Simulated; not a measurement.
# CH₂BFTe: geometry optimisation

Aim: relax CH₂BFTe at this level.

Method: RKS PBE0-D4/def2-SVPD; program: unnamed code.

## (1) Where the work starts

SMILES `FB1C[Te]1`, 6 atoms, charge 0, spin multiplicity 1.

Atoms are counted from 1 here; the program's logs count them from 0.

Bond lengths: F1–B2 1.327 Å, B2–C3 1.528 Å, B2–Te4 2.124 Å, C3–Te4 2.313 Å, C3–H5 1.102 Å, C3–H6 1.102 Å. Angles: F1–B2–C3 141.3°, F1–B2–Te4 142.0°, C3–B2–Te4 76.7°, B2–C3–Te4 63.3°, B2–C3–H5 121.8°, B2–C3–H6 121.6°, Te4–C3–H5 112.0°, Te4–C3–H6 112.1°, H5–C3–H6 113.5°, B2–Te4–C3 40.0°.

Coordinates:

```mol
CH2BFTe
  3D, bonds by distance, orders not assigned

  6  6  0  0  0  0  0  0  0  0999 V2000
   -0.1415   -2.1053    0.3962 F   0  0
   -0.2829   -0.8397    0.0246 B   0  0
    0.4246    0.5123    0.1027 C   0  0
   -1.6003    0.4637   -1.0137 Te  0  0
    1.2602    0.7710   -0.5680 H   0  0
    0.3820    1.1340    1.0119 H   0  0
  1  2  8  0
  2  3  8  0
  2  4  8  0
  3  4  8  0
  3  5  8  0
  3  6  8  0
M  END
```

## (2) Relaxation

input.yaml

```yaml
crystal:
  periodic: [false, false, false]
  atoms:
    - { symbol: F, position_ang: [-0.141485, -2.105284, 0.39621] }
    - { symbol: B, position_ang: [-0.282897, -0.839749, 0.024647] }
    - { symbol: C, position_ang: [0.424605, 0.512277, 0.102744] }
    - { symbol: Te, position_ang: [-1.600255, 0.463664, -1.013702] }
    - { symbol: H, position_ang: [1.260166, 0.771042, -0.567955] }
    - { symbol: H, position_ang: [0.381966, 1.133951, 1.011856] }
basis:
  gaussian: { orbitals: def2-SVPD }
hamiltonian:
  xc: pbe0
  dispersion: d4
output:
  forces: true
relax:
  f_tol: 0.003
  max_steps: 120
```

The run is started by

```console
> dft run input.yaml --threads 1 --pin off --max-ram 2560MiB --backend cpu --events-out ev --progress --plain --runs-dir out
```

Output (excerpt; [...] marks lines left out):

```text
Warning: RAYON_NUM_THREADS=1 ignored (pool sized by the plan → 1); use --threads N
[...]
Functional definition: PBE0
[...]
1349 factors; integrals over basis functions are off by at most 2.5e-4 eV
[...]
mean field -11749.15018014 eV, -431.7733052602 hartree, gradient 6.3e-5 eV, S^2 0.000000; 0 other end points of the search recorded, 0 dependent functions left out
[...]
reference -11749.15022874 eV, -431.7733070461 hartree; 23, 23 occupied and 91, 91 virtual orbitals, 1349 factors
relax step   1: F+E_penalty+E_count = -11749.25848409 eV  Δ(F+E_penalty+E_count) = +0.000e0 eV  max|allowed force component| = 5.869e-1 eV/Å  Δτ_max = 0.0000 Å  (26 SCF iters, accepted)
[...]
relax step   6: F+E_penalty+E_count = -11749.27229519 eV  Δ(F+E_penalty+E_count) = -2.888e-5 eV  max|allowed force component| = 7.783e-3 eV/Å  Δτ_max = 0.0012 Å  (24 SCF iters, accepted)
[...]
relax step   7: F+E_penalty+E_count = -11749.27229594 eV  Δ(F+E_penalty+E_count) = -7.449e-7 eV  max|allowed force component| = 6.146e-4 eV/Å  Δτ_max = 0.0001 Å  (20 SCF iters, accepted)
1349 factors; integrals over basis functions are off by at most 2.6e-4 eV
[...]
mean field -11749.16375589 eV, -431.7738041596 hartree, gradient 2.8e-5 eV, S^2 0.000000; 1 other end points of the search recorded, 0 dependent functions left out
[...]
reference -11749.16380440 eV, -431.7738059426 hartree; 23, 23 occupied and 91, 91 virtual orbitals, 1349 factors
Total energy: -11749.27234445 eV, -431.7777947159 hartree
Atom 0 at    -0.136521    -2.089785     0.394796 Å, force    -0.000004    -0.000142     0.000073 eV/Å
Atom 1 at    -0.279337    -0.838680     0.024996 Å, force    -0.000024    -0.000615    -0.000001 eV/Å
Atom 2 at     0.413785     0.514180     0.096996 Å, force    -0.000106     0.000478    -0.000004 eV/Å
Atom 3 at    -1.580160     0.466914    -1.002273 Å, force    -0.000008     0.000203    -0.000064 eV/Å
Atom 4 at     1.249443     0.759417    -0.565642 Å, force     0.000062     0.000009    -0.000056 eV/Å
Atom 5 at     0.374889     1.123855     1.004928 Å, force     0.000079     0.000067     0.000053 eV/Å
Dipole moment:     0.153022     0.199949     0.038816 e Å
```

Wall time 90 s (1 thread of Arm Neoverse N1, shared host); peak memory 0.27 GiB.

The steps of the relaxation:

| step | energy from step 1 (eV) | largest force component (eV/Å) |
| --- | --- | --- |
| 1 | 0.0000 | 0.5869 |
| 2 | -0.0122 | 0.2588 |
| 3 | -0.0132 | 0.0787 |
| 4 | -0.0138 | 0.0407 |
| 5 | -0.0138 | 0.0406 |
| 6 | -0.0138 | 0.0078 |
| 7 | -0.0138 | 0.0006 |

Bonds that changed most:

```csv
bond,before (Å),after (Å),change (Å)
C3–Te4,2.313,2.277,-0.035
B2–Te4,2.124,2.110,-0.014
F1–B2,1.327,1.312,-0.014
C3–H5,1.102,1.094,-0.008
C3–H6,1.102,1.094,-0.008
B2–C3,1.528,1.522,-0.006
```

## (3) Summary of results

| quantity | value |
| --- | --- |
| energy gained | 0.0138 eV |
| root mean square move | 0.015 Å |
| dipole moment | 1.22 D |

In words: Bond lengths: F1–B2 1.312 Å, B2–C3 1.522 Å, B2–Te4 2.110 Å, C3–Te4 2.277 Å, C3–H5 1.094 Å, C3–H6 1.094 Å. Angles: F1–B2–C3 141.7°, F1–B2–Te4 142.6°, C3–B2–Te4 75.7°, B2–C3–Te4 63.9°, B2–C3–H5 121.2°, B2–C3–H6 121.2°, Te4–C3–H5 112.4°, Te4–C3–H6 112.4°, H5–C3–H6 113.9°, B2–Te4–C3 40.4°. No frequencies were computed here.
